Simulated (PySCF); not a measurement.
# One shape, several levels: SeF (Selenium monofluoride)

We compute a comparison of 6 runs (UB3LYP/6-31G*, U-revPBE/aug-cc-pVTZ, U-wB97M-V/aug-cc-pVTZ, UB2PLYP/aug-cc-pVTZ, UCAM-B3LYP/aug-cc-pVTZ, UPBE0/aug-cc-pVTZ) of SeF (Selenium monofluoride). Input form: a Python script.

Program for the calculation: PySCF 2.14.0.

3 further runs of the same task are left out: 1 that didn't finish, 2 set aside as unsound or not needed.

**1. Starting point**

SeF has 2 atoms, charge 0, and is taken as a doublet. SMILES: `F[Se]`. The F1–Se2 distance was set to 1.998 Å, away from the relaxed value.

Bond lengths: F1–Se2 1.998 Å.

**2. A single-point energy at UB3LYP/6-31G(d) (spherical functions) (run 1)**

The input, job.py:

```python
from pyscf import gto, dft

system = gto.M(
    atom=[
    ('F', (0.000000, -0.000000, -0.225560)),
    ('Se', (-0.000000, 0.000000, 1.772540)),
],
    max_memory=1860,
    verbose=3,
    spin=1,
    basis='6-31g*',
    charge=0,
)

myscf = dft.UKS(system)
myscf.xc = 'b3lyp'
myscf.conv_tol = 1e-10
myscf.grids.level = 5
myscf.kernel()
if not myscf.converged:
    myscf = myscf.newton().run(myscf.mo_coeff, myscf.mo_occ)

e_final = myscf.e_tot
print('E(%s) = %.9f' % ('B3LYP', e_final))
```

Command:

```sh
$ OMP_NUM_THREADS=1 python job.py
```

Output:

```text
WARN: HOMO -0.257945048041031 >= LUMO -0.257945048041035

converged SCF energy = -2501.04665454782  <S^2> = 0.75230829  2S+1 = 2.002307
E(B3LYP) = -2501.046654548
```

It took 7.2 s on 1 thread of Arm Neoverse V2, shared host; peak memory 0.26 GiB.

**3. A single-point energy at U-revPBE/aug-cc-pVTZ (run 2)**

The input, job.py:

```python
from pyscf import gto, dft

system = gto.Mole()
system.atom = 'F 0.000000 -0.000000 -0.225560; Se -0.000000 0.000000 1.772540'
system.max_memory = 1860
system.spin = 1
system.charge = 0
system.basis = 'aug-cc-pvtz'
system.verbose = 3
system.build()

mf = dft.UKS(system)
mf.xc = 'revpbe'
mf.conv_tol = 1e-10
mf.grids.level = 5
mf.kernel()
if not mf.converged:
    mf = mf.newton().run(mf.mo_coeff, mf.mo_occ)

etot = mf.e_tot
print(f'total energy: {etot:.8f} hartree')
```

Command:

```sh
$ OMP_NUM_THREADS=1 python job.py
```

Output:

```text
WARN: HOMO -0.235349518110253 >= LUMO -0.235349518110252

converged SCF energy = -2501.18586738155  <S^2> = 0.75336837  2S+1 = 2.0033655
total energy: -2501.18586738 hartree
```

Wall time 18 s (1 thread of Arm Neoverse V2, shared host); peak memory 0.53 GiB.

Runs 3 to 5 aren't shown in full; the table further down has their settings and results.

**4. The energy at UPBE0/aug-cc-pVTZ (run 6)**

The input, input.py:

```python
from pyscf import gto, dft

system = gto.M(
    atom='F 0.000000 -0.000000 -0.225560; Se -0.000000 0.000000 1.772540',
    basis='aug-cc-pvtz',
    max_memory=1860,
    spin=1,
    verbose=4,
)

calc0 = dft.UKS(system)
calc0.xc = 'pbe0'
calc0.grids.level = 5
calc0.conv_tol = 1e-10
calc0.kernel()
if not calc0.converged:
    calc0 = calc0.newton().run(calc0.mo_coeff, calc0.mo_occ)

e_tot = calc0.e_tot
print('E(%s) = %.9f' % ('PBE0', e_tot))
```

Command:

```sh
$ OMP_NUM_THREADS=1 python input.py
```

Output:

```text
PySCF version 2.14.0

[... 49 lines left out ...]
WARN: beta  nocc = 21  HOMO -0.252869104991405 >= LUMO -0.252869104991399
[... 1 line left out ...]
WARN: HOMO -0.252869104991402 >= LUMO -0.252869104991399
[... 54 lines left out ...]
converged SCF energy = -2501.02566093608  <S^2> = 0.75472678  2S+1 = 2.0047212
E(PBE0) = -2501.025660936
```

It took 20 s on 1 thread of Arm Neoverse V2, shared host; peak memory 0.53 GiB.

**5. Overview of the runs**

| run | level | nlc grid | frozen core orbitals | energy (Eh) | dipole moment (D) | HOMO energy (eV) | LUMO energy (eV) | wall time |
| --- | --- | --- | --- | --- | --- | --- | --- | --- |
| 1 | UB3LYP/6-31G* (spherical functions) | – | – | -2501.046655 | 2.25 | -7.04 | -5.21 | 7.2 s |
| 2 | U-revPBE/aug-cc-pVTZ | – | – | -2501.185867 | 2.22 | -6.26 | -5.95 | 18 s |
| 3 | U-wB97M-V/aug-cc-pVTZ | 1 | – | -2501.250941 | 2.70 | -9.89 | -2.97 | 75 s |
| 4 | UB2PLYP/aug-cc-pVTZ | – | 10 | -2500.969678 | 2.88 | -8.77 | -3.66 | 23 s |
| 5 | UCAM-B3LYP/aug-cc-pVTZ | – | – | -2501.511833 | 2.71 | -9.05 | -4.03 | 40 s |
| 6 | UPBE0/aug-cc-pVTZ | – | – | -2501.025661 | 2.55 | -7.63 | -5.04 | 20 s |

**6. Summary of results**

| quantity | value |
| --- | --- |
| run 6: total energy | -2501.02566 Eh |
| run 6: dipole moment | 2.55 D |
| run 6: HOMO energy (highest over α and β) | -7.63 eV |
| run 6: LUMO energy (lowest over α and β) | -5.04 eV |
| run 6: ⟨S²⟩ | 0.755 |

In words: The dipole moment (its size) runs from 2.22 D (U-revPBE/aug-cc-pVTZ) to 2.88 D (UB2PLYP/aug-cc-pVTZ). A double hybrid's value is that of its SCF part. Totals of different functionals can't be ranked against each other. All runs together took 3.1 min, the longest 75 s.
